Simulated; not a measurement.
# CrGe3: a trial structure relaxed

Aim: relax CrGe3 from this start, Cu3Au (L1_2) type (Pm-3m, No. 221), and see where it ends.

Program: an electronic-structure code. Level of theory: DFT PBE, scalar-relativistic, plane waves, PAW. These are calculated values, not measurements.

## Step 1: The system as given

Symmetry: Pm-3m, No. 221, cubic system. Conventional cell: a = 3.989 Å, b = 3.989 Å, c = 3.989 Å, α = 90.00°, β = 90.00°, γ = 90.00°. Cr (site symmetry m-3m) has 12 Ge at 2.82 Å as nearest neighbours. Ge (site symmetry 4/mmm) has 4 Cr at 2.82 Å and 8 Ge at 2.82 Å as nearest neighbours.

Coordinates:

```
CELL_PARAMETERS angstrom
3.98907 0.00000 0.00000
0.00000 3.98907 0.00000
0.00000 0.00000 3.98907
ATOMIC_POSITIONS crystal
Cr 0.00000 0.00000 0.00000
Ge 0.00000 0.50000 0.50000
Ge 0.50000 0.00000 0.50000
Ge 0.50000 0.50000 0.00000
```

## Step 2: A first look at the start

input.yaml

```yaml
crystal:
  lattice:
    - [3.9890700988, 0.0, 0.0]
    - [0.0, 3.9890700988, 0.0]
    - [0.0, 0.0, 3.9890700988]
  atoms:
    - { symbol: Cr, position: [0.0, 0.0, 0.0], spin: 3.0 }
    - { symbol: Ge, position: [0.0, 0.5, 0.5] }
    - { symbol: Ge, position: [0.5, 0.0, 0.5] }
    - { symbol: Ge, position: [0.5, 0.5, 0.0] }
basis:
  ecutwfc: 420
kpoints:
  mp_grid: { grid: [4, 4, 4] }
hamiltonian:
  xc: pbe
scf:
  occupations: { method: gaussian, width: 0.1 }
  lower_state_search: "off"
output:
  forces: true
  stress: true
  eigenvalues: true
  populations: true
magnetization:
  spin_polarized: true
```

Command:

```bash
$ dft run input.yaml --threads 1 --pin off --max-ram 2560MiB --backend cpu --events-out ev --progress --plain --runs-dir out
```

The log of the run, cut to the lines that bear on the results:

```text
[...]
SCF converged after 12 iterations
Magnetization: 3.4693 μB (29.7346 up, 26.2654 down)
Absolute magnetization: 3.7248 μB (∫|ρ↑−ρ↓|, with the PAW one-centre terms)
Spin contamination: 0.1706 ħ² per cell (⟨S²⟩ above its minimum at these occupations)
Per-site moments (μB) at R_I (Å): [(3.286964204256453, 1.163538138464613), (-0.014556239665660683, 1.163538138464613), (-0.014556239665660844, 1.163538138464613), (-0.014556239665660406, 1.163538138464613)]
Free energy (F): -16261.169332 eV
[...]
E sigma→0 (E₀):  -16261.166958 eV
Entropy (-TS):   -0.004748 eV (-1.187 meV/atom)
Fermi energy:    13.996523 eV
[...]
--- Forces (eV/Å), atoms counted from 1 ---
  atom   1  Cr    -0.00000000    -0.00000000    -0.00000000
  atom   2  Ge     0.00000000     0.00000000     0.00000000
  atom   3  Ge     0.00000000    -0.00000000    -0.00000000
  atom   4  Ge     0.00000000    -0.00000000     0.00000000
[...]
--- Stress (GPa, compression-positive) ---
        8.397867       0.000000       0.000000
        0.000000       8.397867       0.000000
        0.000000       0.000000       8.397867
  P = ⅓ Tr σ = 8.3979 GPa (83.979 kbar)
--- Band table (eV; the first three rows and the last of 20) ---
[...]
--- Löwdin populations: 4 sites ---
  site symbol       q [e]    m [muB]
     0     Cr     13.5123     3.5498
     1     Ge     14.1040    -0.0356
     2     Ge     14.1040    -0.0356
     3     Ge     14.1040    -0.0356
  spilling = 0.003139 (of n_electrons = 56.000000)
```

Run time: 4.7 s. Hardware: 1 thread of Arm Neoverse V2, shared host; peak memory 0.33 GiB.

Per atom:

```tsv
atom	moment in the atom's sphere (μB)	Löwdin electrons
Cr1	3.29	13.51
Ge2	-0.01	14.10
Ge3	-0.01	14.10
Ge4	-0.01	14.10
```

The Löwdin counts miss 0.18 of the 56 electrons, which the atomic orbitals do not span, so they are no charges.

Read-out: pressure 8.4 GPa, largest force 0.00 eV/Å, gap on this mesh none (metal). Stress or forces are large, so a loose relaxation on a coarse mesh comes first.

## Step 3: Coarse relaxation

input.yaml, as its differences from that of step 2:

```diff
@@ -6,3 +6,3 @@
   atoms:
-    - { symbol: Cr, position: [0.0, 0.0, 0.0], spin: 3.0 }
+    - { symbol: Cr, position: [0.0, 0.0, 0.0], spin: 3.62 }
     - { symbol: Ge, position: [0.0, 0.5, 0.5] }
@@ -26 +26,6 @@
   spin_polarized: true
+relax:
+  adjacent_minimum: "off"
+  f_tol: 0.04
+  max_steps: 70
+  cell: { stress_tol: 0.4 }
```

Command:

```bash
$ dft run input.yaml --threads 1 --pin off --max-ram 2560MiB --backend cpu --events-out ev --progress --plain --runs-dir out
```

The log of the run:

```text
Warning: RAYON_NUM_THREADS=1 ignored (pool sized by the plan → 1); use --threads N
Engine: dft, aarch64-unknown-linux-gnu
Pseudopotentials: kind: paw
Pseudopotential: Cr, paw, valence charge 14, recommended cutoff 420 eV (normal), Cr.paw
Pseudopotential: Ge, paw, valence charge 14, recommended cutoff 420 eV (normal), Ge.paw
Functional definition: PBE
  parameter kappa = 0.804
  parameter beta = 0.06672455060314922
  exchange = pbe_x(kappa = kappa, mu = beta*pi^2/3)
  correlation = pbe_c(beta = beta)
Crystal: 4 atoms, lattice volume = 63.477 Å³
Basis set: ecut = 420 eV, 1237 PW (Γ), exchange–correlation on 54×54×54 points (8 copies of the dense FFT grid, shifted against one another)
Bands: 36, of which v1, the nominal top of the filled ones, is band 28 counted from 1 (27 counted from 0)
Symmetry: 48 space group operations
Space group: Pm-3m (ITA 221), of the structure as read, at distance tolerance 4.0e-5 Å
Magnetic group: BNS 221.92 (UNI 1594), of the structure as read, at distance tolerance 4.0e-5 Å
k-points: 10 of 64
Non-local potential: Cr, projectors of the file, l = 0: 3, l = 1: 2, l = 2: 3, l = 3: 1
Non-local potential: Ge, projectors of the file, l = 0: 2, l = 1: 2, l = 2: 3, l = 3: 1
PAW form: soft (Blöchl's): semilocal exchange-correlation on the pseudo side does not see the compensation charge
PAW one-centre angular grid: Cr, 590 points (default); XC on 64 Gauss nodes
PAW one-centre angular grid: Ge, 590 points (default); XC on 64 Gauss nodes
Initial density: superposition of atomic densities (chi_scale 0.1, normalization cell)
Starting moments: Σ|m| = 3.62 μB on 1 of 4 sites
Initial wavefunctions: pseudopotential atomic-orbital guess
Functional: x = pbe(κ = 0.804, μ = 0.2195149727645171), c = pbe(β = 0.06672455060314922)
SCF iter   1: F=—  HF=-16262.502586 eV  |F-HF|=—  |Δ(HF+E_count)|=         —  Δρ=1.01e-1 (↑1.01e-1 ↓3.21e-2)  dr2=1.46e1  dr2_m=7.82e-1  M=2.550 μB ∫|m|=2.706 μB  β_m=0.30  ethr=3.10e-3  ⟨swp⟩=5.9  Hψ=2468  notcnv=0
preconditioner: auto → Kerker (q_TF=auto, 2.672 Å⁻¹)  [metal: Δε(μ)=0.047 eV  Ē_g=20.659 eV  σ=0.100 eV  W_gap=0.25  n_scr=18 (ndim 8)  ℏωp=32.3 eV  f_vac=0.000  D(μ)=4.50/eV (n_scr^D=56)]
spin=Collinear: Kerker preconditioning applied to the charge; magnetization (m = ρ↑ − ρ↓) channel mixes plain (no charge-response kernel on spin).
SCF iter   2: F=—  HF=-16261.298996 eV  |F-HF|=—  |Δ(HF+E_count)|=    1.20e0  Δρ=3.21e-2 (↑3.21e-2 ↓1.11e-2)  dr2=6.32e-1  dr2_m=1.25e-1  M=3.523 μB ∫|m|=3.694 μB  β_m=0.30  ethr=3.10e-3  ⟨swp⟩=2.7  Hψ=1579  notcnv=0  defer=32
Mixer restart at iter 2: flushing history
spin-set hold released at iteration 2 (the charge has settled, or the pull on large starting moments outlasts its swing): the magnetisation degrees of freedom join the quasi-Newton model from the next iteration; the mixer history was flushed
SCF iter   3: F=—  HF=-16261.185238 eV  |F-HF|=—  |Δ(HF+E_count)|=   1.14e-1  Δρ=9.90e-3 (↑7.91e-3 ↓9.90e-3)  dr2=1.46e-1  dr2_m=1.17e-2  M=3.464 μB ∫|m|=3.631 μB  β_m=0.33  ethr=1.13e-3  ⟨swp⟩=2.1  Hψ=1422  notcnv=0  defer=34
SCF iter   4: F=—  HF=-16261.171708 eV  |F-HF|=—  |Δ(HF+E_count)|=   1.35e-2  Δρ=7.34e-3 (↑7.34e-3 ↓7.27e-3)  dr2=6.42e-2  dr2_m=1.11e-2  M=3.468 μB ∫|m|=3.659 μB  β_m=0.67  ethr=2.60e-4  ⟨swp⟩=1.8  Hψ=775  notcnv=0  defer=34
SCF iter   5: F=—  HF=-16261.171460 eV  |F-HF|=—  |Δ(HF+E_count)|=   2.47e-4  Δρ=4.23e-3 (↑4.23e-3 ↓1.21e-3)  dr2=2.08e-2  dr2_m=1.78e-3  M=3.473 μB ∫|m|=3.730 μB  β_m=0.81  ethr=1.15e-4  ⟨swp⟩=2.0  Hψ=1289  notcnv=0  defer=34
SCF iter   6: F=—  HF=-16261.169604 eV  |F-HF|=—  |Δ(HF+E_count)|=   1.86e-3  Δρ=4.44e-4 (↑4.44e-4 ↓3.45e-4)  dr2=2.60e-4  dr2_m=1.08e-5  M=3.469 μB ∫|m|=3.725 μB  β_m=0.71  ethr=3.72e-5  ⟨swp⟩=1.8  Hψ=1005  notcnv=0  defer=35
SCF iter   7: F=—  HF=-16261.169346 eV  |F-HF|=—  |Δ(HF+E_count)|=   2.58e-4  Δρ=4.01e-4 (↑4.01e-4 ↓1.78e-4)  dr2=1.84e-4  dr2_m=1.09e-5  M=3.469 μB ∫|m|=3.723 μB  β_m=0.85  ethr=4.64e-7  ⟨swp⟩=2.0  Hψ=1253  notcnv=0  defer=35
SCF iter   8: F=—  HF=-16261.169342 eV  |F-HF|=—  |Δ(HF+E_count)|=   4.08e-6  Δρ=1.63e-4 (↑1.63e-4 ↓6.63e-5)  dr2=3.44e-5  dr2_m=1.85e-6  M=3.469 μB ∫|m|=3.724 μB  β_m=0.93  ethr=3.28e-7  ⟨swp⟩=1.6  Hψ=725  notcnv=0  defer=35
SCF iter   9: F=—  HF=-16261.169332 eV  |F-HF|=—  |Δ(HF+E_count)|=   9.88e-6  Δρ=2.45e-5 (↑2.45e-5 ↓1.61e-5)  dr2=1.73e-6  dr2_m=1.83e-8  M=3.469 μB ∫|m|=3.724 μB  β_m=0.96  ethr=6.14e-8  ⟨swp⟩=1.8  Hψ=788  notcnv=0  defer=40
iter 10 did not close the SCF: its close was put off until two iterations running show no level that it waits for move by more than its bar (scf_convergence_deferred on its scf_iter line)
SCF iter  10: F=-16261.169332 eV  HF=-16261.169332 eV  |F-HF|=5.17e-8  |Δ(HF+E_count)|=   2.07e-7  Δρ=4.93e-6 (↑4.93e-6 ↓3.30e-6)  dr2=7.42e-8  dr2_m=1.11e-9  M=3.469 μB ∫|m|=3.724 μB  β_m=0.98  ethr=1.79e-10  ⟨swp⟩=6.9  Hψ=2745  notcnv=0
iter 11 did not close the SCF: its close was put off until two iterations running show no level that it waits for move by more than its bar (scf_convergence_deferred on its scf_iter line)
SCF iter  11: F=-16261.169332 eV  HF=-16261.169332 eV  |F-HF|=6.24e-10  |Δ(HF+E_count)|=   1.23e-8  Δρ=4.44e-7 (↑4.44e-7 ↓4.30e-7)  dr2=9.81e-10  dr2_m=7.37e-12  M=3.469 μB ∫|m|=3.724 μB  β_m=0.99  ethr=1.33e-10  ⟨swp⟩=2.0  Hψ=2031  notcnv=0
SCF iter  12: F=-16261.169332 eV  HF=-16261.169332 eV  |F-HF|=8.37e-11  |Δ(HF+E_count)|=  1.62e-10  Δρ=2.58e-7 (↑2.58e-7 ↓1.06e-7)  dr2=1.00e-10  dr2_m=6.32e-12  M=3.469 μB ∫|m|=3.724 μB  ethr=1.75e-12  ⟨swp⟩=1.0  Hψ=1625  notcnv=0
SCF 1 converged in 12 iterations: F = -16261.169332 eV  dr2 = 1.00e-10
relax step   1: F+E_penalty+E_count = -16261.16933212 eV  Δ(F+E_penalty+E_count) = +0.000e0 eV  max|allowed force component| = 2.572e-29 eV/Å  Δτ_max = 0.0000 Å  P = +8.398 GPa  Ω = 63.477 Å³  (12 SCF iters, dr2 threshold 1.00e-7 eV, accepted)
[... 22 lines left out ...]
relax step   2: F+E_penalty+E_count = -16261.28853618 eV  Δ(F+E_penalty+E_count) = -1.192e-1 eV  max|allowed force component| = 6.614e-30 eV/Å  Δτ_max = 0.0000 Å  P = -2.186 GPa  Ω = 70.977 Å³  energy of the carried Pulay correction = -1.916e-3 eV  (10 SCF iters, dr2 threshold 4.00e-7 eV, accepted)
[... 11 lines left out ...]
relax step   3: F+E_penalty+E_count = -16261.30232303 eV  Δ(F+E_penalty+E_count) = -1.379e-2 eV  max|allowed force component| = 7.034e-30 eV/Å  Δτ_max = 0.0000 Å  P = -0.302 GPa  Ω = 69.287 Å³  energy of the carried Pulay correction = -1.503e-3 eV  (6 SCF iters, dr2 threshold 4.00e-7 eV, accepted)
[... 13 lines left out ...]
relax step   4: F+E_penalty+E_count = -16261.30470062 eV  Δ(F+E_penalty+E_count) = -2.378e-3 eV  max|allowed force component| = 9.762e-30 eV/Å  Δτ_max = 0.0000 Å  P = -0.237 GPa  Ω = 69.287 Å³  stress off target by 2.37e-1 GPa  SCF on the basis re-selected at this cell (its energy is not comparable with the rows above)  (7 SCF iters)
basis re-selected at this cell: Δ(F+E_penalty+E_count) = -2.378e-3 eV, ΔP = +0.065 GPa vs the last step (what re-selecting the basis moved, of the pressure what is left beyond the Pulay correction that the steps carried, after the strain that the cell walked since its last selection, with what the two solves' SCF thresholds leave and, on support functions, any second-order correction that the steps lacked; it is no measure of the basis error at this ecutwfc). The dense FFT grid was sized anew with the basis: this SCF ran on 30×30×30 points, the steps before it on 27×27×27, so part of this shift can come from that change (see relax.cell in the input reference). This SCF's stress stands 2.37e-1 GPa from its target on what of the cell is left free (relax.cell.stress_tol is 4.00e-1 GPa) and its largest allowed force component is 9.76e-30 eV/Å (relax.f_tol is 4.00e-2 eV/Å): within both
SCF converged after 7 iterations
Magnetization: 3.4930 μB (29.7465 up, 26.2535 down)
Absolute magnetization: 3.9056 μB (∫|ρ↑−ρ↓|, with the PAW one-centre terms)
Spin contamination: 0.2350 ħ² per cell (⟨S²⟩ above its minimum at these occupations)
Per-site moments (μB) at R_I (Å): [(3.429744221086524, 1.1980064355739082), (-0.03931178690810176, 1.1980064355739082), (-0.0393117869081014, 1.1980064355739082), (-0.03931178690810144, 1.1980064355739082)]
Free energy (F): -16261.304701 eV
Harris-Foulkes:  -16261.304701 eV  (|F-HF|=6.56e-9)
Internal energy: -16261.301179 eV  (E = F + TS)
E sigma→0 (E₀):  -16261.302940 eV
Entropy (-TS):   -0.003522 eV (-0.880 meV/atom)
Fermi energy:    12.472449 eV
--- Per-component energies (eV) ---
  E_band       = -516.205938
  E_kinetic    = 674.958263
  E_local      = -7719.510745  (includes V_loc(G=0)·N_el)
  E_nonlocal   = 1333.346604
  E_hartree    = 3368.180748
  E_xc         = -365.420672
  E_vxc        = -370.365165  (∫ρ·V_xc dr)
  E_paw        = -7251.791495  (= ΣΔE_a)
  E_vpaw       = -1170.998582  (= ΣTr[D̂ρ^β])
  E_aug_tail   = 0.000924  (compensation charges beyond the density's cutoff)
  E_ewald      = -6301.064805
  E_smearing   = -0.003522  (= −TS)
  E_closure    = 0.000000  (closes the sum)
  Σ components = -16261.304701   (vs F -16261.304701, Δ=0.00e0)
--- Forces (eV/Å), atoms counted from 1 ---
  atom   1  Cr    -0.00000000    -0.00000000     0.00000000
  atom   2  Ge     0.00000000    -0.00000000    -0.00000000
  atom   3  Ge    -0.00000000    -0.00000000     0.00000000
  atom   4  Ge    -0.00000000    -0.00000000    -0.00000000
  max |Σ_I F_I| component: 2.06e-29 eV/Å
--- Stress (GPa, compression-positive) ---
       -0.236742       0.000000      -0.000000
        0.000000      -0.236742      -0.000000
       -0.000000      -0.000000      -0.236742
  P = ⅓ Tr σ = -0.2367 GPa (-2.367 kbar)
--- Band table (eV; the first three rows and the last of 20) ---
  k-point 0 ↑: bands = ["-60.0614", "-31.4515", "-31.4515", "-31.4515", "-12.3127", "-12.3060", "-12.3060", "-12.3060", "-12.2084", "-12.2084", "-12.1871", "-12.1871", "-12.1695", "-12.1695", "-12.1695", "-12.1219", "-12.1219", "-12.1219", "-12.0982", "-0.4753", "6.7412", "6.7412", "8.7404", "8.7404", "8.7404", "11.1718", "11.1718", "11.1718", "11.9185", "11.9185", "13.1156", "15.4797", "15.4797", "15.4797", "17.9053", "17.9053"]
[... 3 lines left out ...]
--- Relaxed structure (3 steps of the walk, 3 accepted, 1 SCFs on fresh bases) ---
  F+E_penalty+E_count = -16261.30470062 eV   max|allowed force component| = 9.762e-30 eV/Å   (the final SCF, on the basis selected at the relaxed cell)
  cell:  # Å, volume = 69.2868 Å³
    - [4.10724108848211, 8.34162137859517e-34, -1.2839532962581571e-33]
    - [5.773714786078857e-34, 4.10724108848211, -2.5679065925163143e-34]
    - [-8.9876730738071e-34, -2.5679065925163143e-34, 4.10724108848211]
  atoms:
    - { symbol: Cr, position: [5.833854236268894e-35, 2.5145923432231217e-36, 1.508755405935726e-36] }
    - { symbol: Ge, position: [-4.626849911527348e-35, 0.5, 0.5] }
    - { symbol: Ge, position: [0.5, -5.532103155092055e-36, 0.5] }
    - { symbol: Ge, position: [0.5, 0.5, -6.537940092377174e-36] }
--- Löwdin populations: 4 sites ---
  site symbol       q [e]    m [muB]
     0     Cr     13.4731     3.6898
     1     Ge     14.1198    -0.0730
     2     Ge     14.1198    -0.0730
     3     Ge     14.1198    -0.0730
  spilling = 0.002992 (of n_electrons = 56.000000)
```

Wall time 14 s (1 thread of Arm Neoverse V2, shared host); peak memory 0.35 GiB.

The steps of the relaxation:

```
step  E - E(step 1) (eV/cell)  largest force component (eV/Å)  pressure (GPa)  volume (Å³)
   1                   0.0000                          0.0000            8.40        63.48
   2                  -0.1192                          0.0000           -2.19        70.98
   3                  -0.1330                          0.0000           -0.30        69.29
   4                  -0.1354                          0.0000           -0.24        69.29
```

Step 1 is the start. Step 4 repeats the geometry before it on a plane-wave basis chosen anew for that cell, so its energy need not be comparable with the rows above.

|  | before | after | change |
| --- | --- | --- | --- |
| a (Å) | 3.989 | 4.107 | +3.0 % |
| b (Å) | 3.989 | 4.107 | +3.0 % |
| c (Å) | 3.989 | 4.107 | +3.0 % |
| volume (Å³/atom) | 15.87 | 17.32 | +9.2 % |
| shortest distance (Å) | 2.821 | 2.904 | +3.0 % |
| space group (0.01 Å) | Pm-3m | Pm-3m | same |

The run keeps the 48 symmetry operations of the start, so it could not have lowered the symmetry.

By site:

```tsv
atom	moment in the atom's sphere (μB)	Löwdin electrons
Cr1	3.43	13.47
Ge2	-0.04	14.12
Ge3	-0.04	14.12
Ge4	-0.04	14.12
```

The Löwdin counts miss 0.17 of the 56 electrons, which the atomic orbitals do not span, so they are no charges.

[end of part 1 of 2]
